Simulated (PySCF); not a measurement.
# ZnSn (triplet): the SCF solver's settings, part 2 of 2

PySCF 2.14.0; each run moves one setting of the base script, with the edits that it forces. Earlier steps stand in the parts before.

## (6) Smearing width 0.01 hartree

Edit 4 changes smearing width: none → 0.01 hartree; step after the SCF: mp2 → none.

The input, input.py:

```python
from pyscf import gto, scf

mol = gto.M(
    atom='Zn 0 0 0; Sn 0 0 2.54',
    basis='lanl2dz',
    ecp={'Zn': 'lanl2dz', 'Sn': 'lanl2dz'},
    charge=0,
    spin=2,
    verbose=4,
)
mf = scf.UHF(mol)
mf = scf.addons.smearing_(mf, sigma=0.01, method='fermi')
mf.kernel()
mf.dip_moment()
print('orbital energies (hartree):', [e[max(0, n-3):n+3].round(4) for e, n in zip(mf.mo_energy, mol.nelec)])
```

The run is started by

```console
> python input.py
```

The program printed:

```text
[... 20 set-up lines left out, the same as in an earlier log ...]
******** <class 'pyscf.scf.smearing.SmearingUHF'> ********
method = SmearingUHF
[... 14 set-up lines left out, the same as in an earlier log ...]
init E= -55.5707317174901
    sigma = 0.01  Optimized mu = 0.223370612561  entropy = 0.00353539249792
    Total E(T) = -23.2309900882259  Free energy = -23.2310254421508  E0 = -23.2310077651883
cycle= 1 E= -23.2309900882259  delta_E= 32.3  |g|= 11.4  |ddm|= 8.54
    sigma = 0.01  Optimized mu = -2.70395385889  entropy = 5.71208598204
    Total E(T) = -52.132023233417  Free energy = -52.1891440932374  E0 = -52.1605836633272
cycle= 2 E= -52.132023233417  delta_E= -28.9  |g|= 3.62  |ddm|= 8.55
    sigma = 0.01  Optimized mu = -0.392493326717  entropy = 3.81904765834
    Total E(T) = -64.7598861228708  Free energy = -64.7980765994542  E0 = -64.7789813611625
cycle= 3 E= -64.7598861228708  delta_E= -12.6  |g|= 2.39  |ddm|= 2.86
    sigma = 0.01  Optimized mu = -0.41497536002  entropy = 3.09117446404
    Total E(T) = -64.2524428647404  Free energy = -64.2833546093808  E0 = -64.2678987370606
cycle= 4 E= -64.2524428647404  delta_E= 0.507  |g|= 2.64  |ddm|= 0.866
    sigma = 0.01  Optimized mu = -0.435890293511  entropy = 2.93757720294
    Total E(T) = -64.4213663684965  Free energy = -64.4507421405259  E0 = -64.4360542545112
cycle= 5 E= -64.4213663684965  delta_E= -0.169  |g|= 2.51  |ddm|= 0.418
    sigma = 0.01  Optimized mu = -0.464315277933  entropy = 0.000391722767393
    Total E(T) = -65.0079591169918  Free energy = -65.0079630342194  E0 = -65.0079610756056
cycle= 6 E= -65.0079591169918  delta_E= -0.587  |g|= 2.26  |ddm|= 1.36
    sigma = 0.01  Optimized mu = -0.436932896516  entropy = 2.78635709356
    Total E(T) = -65.0145393911473  Free energy = -65.0424029620829  E0 = -65.0284711766151
cycle= 7 E= -65.0145393911473  delta_E= -0.00658  |g|= 2.19  |ddm|= 1.32
    sigma = 0.01  Optimized mu = -0.367274807436  entropy = 2.7727504621
    Total E(T) = -65.3886035508519  Free energy = -65.4163310554728  E0 = -65.4024673031623
cycle= 8 E= -65.3886035508519  delta_E= -0.374  |g|= 1.94  |ddm|= 0.626
    sigma = 0.01  Optimized mu = -0.30283602379  entropy = 2.77258890441
    Total E(T) = -66.2182510869927  Free energy = -66.2459769760369  E0 = -66.2321140315148
cycle= 9 E= -66.2182510869927  delta_E= -0.83  |g|= 0.908  |ddm|= 0.981
    sigma = 0.01  Optimized mu = -0.144489802076  entropy = 2.77934018295
    Total E(T) = -66.5854756840015  Free energy = -66.613269085831  E0 = -66.5993723849162
cycle= 10 E= -66.5854756840015  delta_E= -0.367  |g|= 0.19  |ddm|= 1.01
    sigma = 0.01  Optimized mu = -0.114284453173  entropy = 2.77440101972
    Total E(T) = -66.5984591213242  Free energy = -66.6262031315214  E0 = -66.6123311264228
cycle= 11 E= -66.5984591213242  delta_E= -0.013  |g|= 0.0307  |ddm|= 0.169
    sigma = 0.01  Optimized mu = -0.117181268818  entropy = 2.77335560422
    Total E(T) = -66.6010271696265  Free energy = -66.6287607256686  E0 = -66.6148939476475
cycle= 12 E= -66.6010271696265  delta_E= -0.00257  |g|= 0.012  |ddm|= 0.0962
    sigma = 0.01  Optimized mu = -0.115884560662  entropy = 2.77332713199
    Total E(T) = -66.6016783939002  Free energy = -66.6294116652202  E0 = -66.6155450295602
cycle= 13 E= -66.6016783939002  delta_E= -0.000651  |g|= 0.00515  |ddm|= 0.0566
    sigma = 0.01  Optimized mu = -0.115483414093  entropy = 2.77340500833
    Total E(T) = -66.6017281817252  Free energy = -66.6294622318085  E0 = -66.6155952067669
cycle= 14 E= -66.6017281817252  delta_E= -4.98e-05  |g|= 0.00164  |ddm|= 0.0187
    sigma = 0.01  Optimized mu = -0.115407151044  entropy = 2.77340079187
    Total E(T) = -66.6017329766982  Free energy = -66.6294669846169  E0 = -66.6155999806575
cycle= 15 E= -66.6017329766982  delta_E= -4.79e-06  |g|= 0.000134  |ddm|= 0.00597
    sigma = 0.01  Optimized mu = -0.115457751704  entropy = 2.77297649832
    Total E(T) = -66.6017532013851  Free energy = -66.6294829663682  E0 = -66.6156180838767
cycle= 16 E= -66.6017532013851  delta_E= -2.02e-05  |g|= 0.00048  |ddm|= 0.00577
    sigma = 0.01  Optimized mu = -0.11545601132  entropy = 2.77341520451
    Total E(T) = -66.6017324788748  Free energy = -66.6294666309199  E0 = -66.6155995548973
cycle= 17 E= -66.6017324788748  delta_E= 2.07e-05  |g|= 5.73e-05  |ddm|= 0.00628
    sigma = 0.01  Optimized mu = -0.115460741305  entropy = 2.7734203509
    Total E(T) = -66.6017322290848  Free energy = -66.6294664325938  E0 = -66.6155993308393
cycle= 18 E= -66.6017322290848  delta_E= 2.5e-07  |g|= 5.28e-06  |ddm|= 0.000772
    sigma = 0.01  Optimized mu = -0.11545957394  entropy = 2.77342038441
    Total E(T) = -66.601732228764  Free energy = -66.629466432608  E0 = -66.615599330686
cycle= 19 E= -66.601732228764  delta_E= 3.21e-10  |g|= 3.69e-07  |ddm|= 1.05e-05
    sigma = 0.01  Optimized mu = -0.115459559439  entropy = 2.77342038356
    Total E(T) = -66.6017322287823  Free energy = -66.6294664326179  E0 = -66.6155993307001
Extra cycle  E= -66.6017322287823  delta_E= -1.84e-11  |g|= 4.06e-07  |ddm|= 4.51e-06
converged SCF energy = -66.6017322287823  <S^2> = -1.4210855e-14  2S+1 = 1
Dipole moment(X, Y, Z, Debye):  0.00000,  0.00000, -2.12984
orbital energies (hartree): [array([-0.3125, -0.1155, -0.1155, -0.0134,  0.056 ,  0.056 ]), array([-0.8287, -0.5436, -0.3125, -0.1155, -0.1155, -0.0134])]
```

Run time: 0.6 s. Hardware: 1 thread, shared host.

Result: E(SCF) = -66.601732 Eh, ⟨S²⟩ = 0.000, μ = 2.13 D.

Smearing with one chemical potential does not keep the typed spin. The energy is that at the smeared occupations, without the entropy term. Smearing with one chemical potential need not keep the typed spin, and ⟨S²⟩ has no meaning at fractional occupations. Both spins end with the same levels: the smearing has lost the typed open shell.

## (7) Level shift 1 hartree

Edit 5 changes level shift: none → 1 hartree.

The input, input.py:

```python
from pyscf import gto, scf, mp

mol = gto.M(
    atom='Zn 0 0 0; Sn 0 0 2.54',
    basis='lanl2dz',
    ecp={'Zn': 'lanl2dz', 'Sn': 'lanl2dz'},
    charge=0,
    spin=2,
    verbose=4,
)
mf = scf.UHF(mol)
mf.level_shift = 1.0
mf.kernel()
mp.MP2(mf).kernel()
mf.dip_moment()
print('orbital energies (hartree):', [e[max(0, n-3):n+3].round(4) for e, n in zip(mf.mo_energy, mol.nelec)])
```

The run is started by

```console
> python input.py
```

The program printed:

```text
[... 24 set-up lines left out, the same as in an earlier log ...]
level_shift factor = 1.0
[... 11 set-up lines left out, the same as in an earlier log ...]
init E= -55.5707317174901
[... the frontier-level lines of each cycle are left out ...]

cycle= 1 E= -66.4884460210841  delta_E= -10.9  |g|= 1.11  |ddm|= 3.12
cycle= 2 E= -66.700543594823  delta_E= -0.212  |g|= 0.23  |ddm|= 0.413
cycle= 3 E= -66.7237395679013  delta_E= -0.0232  |g|= 0.0931  |ddm|= 0.202
cycle= 4 E= -66.7319508927932  delta_E= -0.00821  |g|= 0.0611  |ddm|= 0.145
cycle= 5 E= -66.7368300884864  delta_E= -0.00488  |g|= 0.0437  |ddm|= 0.122
cycle= 6 E= -66.7399735210365  delta_E= -0.00314  |g|= 0.0318  |ddm|= 0.101
cycle= 7 E= -66.7419551564088  delta_E= -0.00198  |g|= 0.0243  |ddm|= 0.0757
cycle= 8 E= -66.7433820796864  delta_E= -0.00143  |g|= 0.0195  |ddm|= 0.0601
cycle= 9 E= -66.7443027844469  delta_E= -0.000921  |g|= 0.0164  |ddm|= 0.044
cycle= 10 E= -66.7451585680995  delta_E= -0.000856  |g|= 0.014  |ddm|= 0.0422
[... 24 lines of further cycles left out ...]
cycle= 35 E= -66.7502886507666  delta_E= -1e-07  |g|= 0.00017  |ddm|= 0.000438
cycle= 36 E= -66.7502887048679  delta_E= -5.41e-08  |g|= 0.000124  |ddm|= 0.000319
cycle= 37 E= -66.7502887350045  delta_E= -3.01e-08  |g|= 9.16e-05  |ddm|= 0.000236
cycle= 38 E= -66.7502887517085  delta_E= -1.67e-08  |g|= 6.8e-05  |ddm|= 0.00017
cycle= 39 E= -66.7502887614291  delta_E= -9.72e-09  |g|= 5.13e-05  |ddm|= 0.000129
cycle= 40 E= -66.750288767133  delta_E= -5.7e-09  |g|= 3.89e-05  |ddm|= 9.84e-05
cycle= 41 E= -66.75028877043  delta_E= -3.3e-09  |g|= 2.95e-05  |ddm|= 7.33e-05
cycle= 42 E= -66.7502887723967  delta_E= -1.97e-09  |g|= 2.27e-05  |ddm|= 5.61e-05
cycle= 43 E= -66.750288773594  delta_E= -1.2e-09  |g|= 1.76e-05  |ddm|= 4.33e-05
cycle= 44 E= -66.7502887743645  delta_E= -7.7e-10  |g|= 1.38e-05  |ddm|= 3.61e-05
Extra cycle  E= -66.7502887750536  delta_E= -6.89e-10  |g|= 6.5e-06  |ddm|= 5.3e-05
converged SCF energy = -66.7502887750536  <S^2> = 2.3898665  2S+1 = 3.2495332

******** <class 'pyscf.mp.ump2.UMP2'> ********
nocc = (np.int64(9), np.int64(7)), nmo = (26, 26)
E(UMP2) = -66.9456497365046  E_corr = -0.195360961451019
E(SCS-UMP2) = -66.9281008883708  E_corr = -0.177812113317154
E_corr(same-spin) = -0.0653319697200793
E_corr(oppo-spin) = -0.13002899173094
Dipole moment(X, Y, Z, Debye):  0.00000,  0.00000, -2.19514
orbital energies (hartree): [array([-0.3349, -0.2585, -0.2585,  0.0026,  0.0517,  0.0517]), array([-0.8315, -0.4591, -0.2984,  0.0139,  0.0139,  0.0164])]
```

Wall time 0.77 s (1 thread, shared host).

Result: E(SCF) = -66.750289 Eh (-0.8373 eV from the base), 44 cycles, E(MP2) − E(SCF) = -0.19536 Eh, ⟨S²⟩ = 2.390, μ = 2.20 D (of the SCF density).

⟨S²⟩ = 2.39 against 2.00 for a pure state: the determinant is spin-contaminated.

## (8) Side by side

The summary covers parts 1 to 2.

```
                        run  E(SCF) (hartree)  from base (eV)    cycles  gap, α spin (eV)  SCF dipole (D)              after the SCF
                       base        -66.719519               0        18              5.09            0.00  MP2 correlation -5.392 eV
       initial guess random        -66.719519          0.0000        18              5.09            0.00  MP2 correlation -5.392 eV
     second-order solver on        -65.982669        +20.0507  23 macro             -1.24            1.32  MP2 correlation -3.012 eV
    level shift 0.3 hartree        -66.750289         -0.8373        29              7.11            2.19  MP2 correlation -5.316 eV
smearing width 0.01 hartree        -66.601732  not comparable        19               n/a            2.13                        n/a
      level shift 1 hartree        -66.750289         -0.8373        44              7.10            2.20  MP2 correlation -5.316 eV
```

Wall time on 1 thread, shared host, start-up included: base 0.72 s; initial guess random 0.66 s; second-order solver on 0.98 s; level shift 0.3 hartree 0.68 s; smearing width 0.01 hartree 0.6 s; level shift 1 hartree 0.77 s.

Distance from each run's final energy (log10 hartree) by cycle:

```
                        run  cycle 1  cycle 2  cycle 3  cycle 5  cycle 8  cycle 12
                       base      1.6      1.2      0.6      0.5     -0.4      -3.1
       initial guess random      1.6      1.2      0.6      0.5     -0.4      -3.1
     second-order solver on      1.5      0.9      0.7     -0.1     -4.2      -5.5
    level shift 0.3 hartree      1.5      1.1     -0.7     -2.0     -2.3      -2.4
smearing width 0.01 hartree      1.6      1.2      0.3      0.3      0.1      -3.2
      level shift 1 hartree     -0.6     -1.3     -1.6     -1.9     -2.2      -2.4
```

No change of the SCF energy comes from initial guess random. PySCF falls back to minao for a guess that it doesn't know or can't read, so that run repeats the base. The largest comparable shift of the SCF energy, +20.051 eV, comes with the run “second-order solver on”. With second-order solver on the SCF ends in another solution, 20.05 eV higher: the path to self-consistency decides the state here. With level shift 0.3 hartree the SCF ends in another solution, 0.84 eV lower: the path to self-consistency decides the state here. With level shift 1 hartree the SCF ends in another solution, 0.84 eV lower: the path to self-consistency decides the state here.
